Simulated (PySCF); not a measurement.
# C3H6FSi+ (SMILES C=C[SiH+]CF) at 3 levels

Wanted: a comparison of 3 runs (HF/ANO-RCC-MB, HF/ANO-RCC-VDZ, HF/ANO-RCC-VDZP) of C3H6FSi+. Input form: a Python script.

The results are computed with PySCF 2.14.0.

**1. The structure to begin with**

C3H6FSi+ has 11 atoms, charge +1, and is taken as a singlet. As SMILES, `C=C[SiH+]CF`. Geometry: relaxed at GFN2-xTB. This is one conformer, not always the lowest.

Bond lengths: C1–C2 1.341 Å, C2–Si3 1.859 Å, Si3–C4 1.915 Å, C4–F5 1.373 Å, C1–H6 1.080 Å, C1–H7 1.079 Å, C2–H8 1.090 Å, Si3–H9 1.455 Å, C4–H10 1.099 Å, C4–H11 1.100 Å. Some angles: C1–C2–Si3 125.1°, C2–Si3–C4 121.6°, Si3–C4–F5 108.5°, C1–C2–H8 118.6°, Si3–C2–H8 116.3°, C2–C1–H6 120.5°, C2–C1–H7 123.6°, C2–Si3–H9 123.4°, C4–Si3–H9 115.1°, Si3–C4–H10 113.2°.

**2. Energy and one-electron properties at HF/ANO-RCC-MB (sfX2C) (run 1)**

Input file start.xyz:

```xyz
11
C3H6FSi
C     -1.786000    -0.569910     0.542180
C     -0.580130    -0.838930     1.062520
Si     1.036010    -0.211070     0.392560
C      1.108460     0.945240    -1.131810
F     -0.175290     1.209730    -1.539650
H     -2.680400    -0.974330     0.992150
H     -1.935950     0.047620    -0.329850
H     -0.522640    -1.472480     1.947010
H      2.327190    -0.548350     0.971880
H      1.628560     0.497660    -1.990700
H      1.580180     1.914830    -0.916300
```

Input file job.py:

```python
import numpy
from pyscf import gto, scf, lo

molecule = gto.M(
    atom='start.xyz',
    verbose=4,
    basis='ano-rcc-mb',
    charge=1,
    max_memory=1860,
)

mf = scf.RHF(molecule)
mf = mf.sfx2c1e()
mf.conv_tol = 1e-10
mf.kernel()
if not mf.converged:
    mf = mf.newton().run(mf.mo_coeff, mf.mo_occ)

e_tot = mf.e_tot
print(f'total energy: {e_tot:.8f} hartree')
mf.analyze()
quad = mf.quad_moment()
occ = mf.mo_coeff[:, mf.mo_occ > 0]
iaos = lo.vec_lowdin(lo.iao.iao(molecule, occ), mf.get_ovlp())
c = iaos.T @ mf.get_ovlp() @ occ
pop_iao, q_iao = scf.hf.mulliken_pop(lo.iao.reference_mol(molecule), (c * mf.mo_occ[mf.mo_occ > 0]) @ c.T, numpy.eye(c.shape[0]), verbose=0)
print('IAO charges', numpy.round(q_iao, 4))
```

Started as:

```console
$ OMP_NUM_THREADS=1 python job.py
```

The log of the run:

```text
PySCF version 2.14.0

[... 75 lines left out ...]
Nuclear Repulsion Energy =             209.260479725685400
[... 9 lines left out ...]
MO #4   energy= -11.5991244218674  occ= 2
[... 7 lines left out ...]
MO #12  energy= -1.18526095069696  occ= 2
[... 7 lines left out ...]
MO #20  energy= -0.747096781175759 occ= 2
[... 7 lines left out ...]
MO #28  energy= 0.0937860385864756 occ= 0
[... 56 lines left out ...]
Dipole moment(X, Y, Z, Debye):  3.22297, -1.28357,  1.92044
[... 2 lines left out ...]
IAO charges [-0.0944 -0.378   1.052  -0.245  -0.2292  0.1858  0.1761  0.1724 -0.012
  0.186   0.1861]
```

Run time: 5.7 s. Hardware: 1 thread of Arm Neoverse V2, shared host; peak memory 0.15 GiB.

Atomic charges (e):

| atom | Mulliken | IAO |
| --- | --- | --- |
| C1 | -0.223 | -0.094 |
| C2 | -0.441 | -0.378 |
| Si3 | +1.057 | +1.052 |
| C4 | -0.323 | -0.245 |
| F5 | -0.290 | -0.229 |
| H6 | +0.248 | +0.186 |
| H7 | +0.237 | +0.176 |
| H8 | +0.222 | +0.172 |
| H9 | +0.033 | -0.012 |
| H10 | +0.239 | +0.186 |
| H11 | +0.240 | +0.186 |

**3. Energy and one-electron properties at HF/ANO-RCC-VDZ (sfX2C) (run 2)**

Input file input.py:

```python
import numpy
from pyscf import gto, scf, lo

mol = gto.Mole()
mol.atom = '''
C   -1.786000  -0.569910   0.542180
C   -0.580130  -0.838930   1.062520
Si   1.036010  -0.211070   0.392560
C    1.108460   0.945240  -1.131810
F   -0.175290   1.209730  -1.539650
H   -2.680400  -0.974330   0.992150
H   -1.935950   0.047620  -0.329850
H   -0.522640  -1.472480   1.947010
H    2.327190  -0.548350   0.971880
H    1.628560   0.497660  -1.990700
H    1.580180   1.914830  -0.916300
'''
mol.verbose = 4
mol.max_memory = 1860
mol.charge = 1
mol.basis = 'ano-rcc-vdz'
mol.build()

mf = mol.RHF()
mf = mf.x2c()
mf.conv_tol = 1e-10
mf.kernel()
if not mf.converged:
    mf = mf.newton().run(mf.mo_coeff, mf.mo_occ)

energy = mf.e_tot
print(f'total energy: {energy:.8f} hartree')
dip = mf.dip_moment()
pop, q = mf.mulliken_pop()
quad = mf.quad_moment()
occ = mf.mo_coeff[:, mf.mo_occ > 0]
iaos = lo.vec_lowdin(lo.iao.iao(mol, occ), mf.get_ovlp())
c = iaos.T @ mf.get_ovlp() @ occ
pop_iao, q_iao = scf.hf.mulliken_pop(lo.iao.reference_mol(mol), (c * mf.mo_occ[mf.mo_occ > 0]) @ c.T, numpy.eye(c.shape[0]), verbose=0)
print('IAO charges', numpy.round(q_iao, 4))
```

Started as:

```console
$ OMP_NUM_THREADS=1 python input.py
```

The log of the run:

```text
PySCF version 2.14.0

[... 73 lines left out ...]
converged SCF energy = -505.844370355544
total energy: -505.84437036 hartree
Dipole moment(X, Y, Z, Debye):  3.55668, -1.41327,  2.08107
[... 76 lines left out ...]
IAO charges [-0.0767 -0.4678  1.1485 -0.2184 -0.3254  0.199   0.1934  0.1879 -0.0317
  0.1956  0.1956]
```

It took 6 s on 1 thread of Arm Neoverse V2, shared host; peak memory 0.17 GiB.

Atomic charges (e):

```
atom  Mulliken     IAO
  C1    +0.023  -0.077
  C2    -0.652  -0.468
 Si3    +1.472  +1.149
  C4    -0.286  -0.218
  F5    -0.354  -0.325
  H6    +0.166  +0.199
  H7    +0.176  +0.193
  H8    +0.179  +0.188
  H9    -0.083  -0.032
 H10    +0.180  +0.196
 H11    +0.180  +0.196
```

**4. The charge distribution at HF/ANO-RCC-VDZP (sfX2C) (run 3)**

Input file job.py:

```python
import numpy
from pyscf import gto, scf, lo

mol = gto.M(
    atom='''
C     -3.375051    -1.076974     1.024572
C     -1.096287    -1.585348     2.007872
Si     1.957775    -0.398864     0.741831
C      2.094686     1.786245    -2.138811
F     -0.331250     2.286058    -2.909517
H     -5.065222    -1.841217     1.874892
H     -3.658415     0.089989    -0.623326
H     -0.987646    -2.782584     3.679316
H      4.397752    -1.036231     1.836587
H      3.077532     0.940441    -3.761878
H      2.986107     3.618504    -1.731556
''',
    max_memory=1860,
    basis='ano-rcc-vdzp',
    charge=1,
    spin=0,
    verbose=3,
    unit='bohr',
)

mf = scf.RHF(mol)
mf = mf.sfx2c1e()
mf.conv_tol = 1e-10
mf.kernel()
if not mf.converged:
    mf = mf.newton().run(mf.mo_coeff, mf.mo_occ)

e_final = mf.e_tot
print(f'total energy: {e_final:.8f} hartree')
mf.analyze()
quad = mf.quad_moment()
occ = mf.mo_coeff[:, mf.mo_occ > 0]
iaos = lo.vec_lowdin(lo.iao.iao(mol, occ), mf.get_ovlp())
c = iaos.T @ mf.get_ovlp() @ occ
pop_iao, q_iao = scf.hf.mulliken_pop(lo.iao.reference_mol(mol), (c * mf.mo_occ[mf.mo_occ > 0]) @ c.T, numpy.eye(c.shape[0]), verbose=0)
print('IAO charges', numpy.round(q_iao, 4))
```

Started as:

```console
$ OMP_NUM_THREADS=1 python job.py
```

The log of the run:

```text
converged SCF energy = -505.978534766074
[... 16 lines left out ...]
MO #15  energy= -0.891180418734259 occ= 2
[... 17 lines left out ...]
MO #33  energy= 0.0673500035578876 occ= 0
[... 17 lines left out ...]
MO #51  energy= 0.61213575158014   occ= 0
[... 17 lines left out ...]
MO #69  energy= 1.23554373353594   occ= 0
[... 17 lines left out ...]
MO #87  energy= 2.09970442901373   occ= 0
[... 29 lines left out ...]
Dipole moment(X, Y, Z, Debye):  3.04020, -1.25704,  1.86289
[... 2 lines left out ...]
IAO charges [-0.0751 -0.5023  1.2404 -0.19   -0.3473  0.198   0.1913  0.1868 -0.0755
  0.1869  0.1868]
```

Run time: 31 s. Hardware: 1 thread of Arm Neoverse V2, shared host; peak memory 0.32 GiB.

Atomic charges (e):

```
atom  Mulliken     IAO
  C1    +0.376  -0.075
  C2    -0.138  -0.502
 Si3    +0.926  +1.240
  C4    +0.262  -0.190
  F5    -0.328  -0.347
  H6    -0.021  +0.198
  H7    -0.023  +0.191
  H8    -0.015  +0.187
  H9    -0.040  -0.075
 H10    +0.001  +0.187
 H11    +0.001  +0.187
```

**5. The series**

```
run                    level  energy (Eh)  HOMO energy (eV)  LUMO energy (eV)  HOMO–LUMO gap (eV)  wall time
  1    HF/ANO-RCC-MB (sfX2C)  -505.614173            -17.92             -6.93               10.99      5.7 s
  2   HF/ANO-RCC-VDZ (sfX2C)  -505.844370            -16.27             -5.62               10.65        6 s
  3  HF/ANO-RCC-VDZP (sfX2C)  -505.978535            -16.11             -5.21               10.90       31 s
```

**6. Outcome**

```
            quantity          value
 run 3: total energy  -505.97853 Eh
  run 3: HOMO energy      -16.11 eV
  run 3: LUMO energy       -5.21 eV
run 3: HOMO–LUMO gap       10.90 eV
```

**Reading.** The HOMO–LUMO gap runs from 10.65 eV (HF/ANO-RCC-VDZ) to 10.99 eV (HF/ANO-RCC-MB). In run 1 the basis is minimal, so the values are rough. All runs together took 42 s, the longest 31 s.
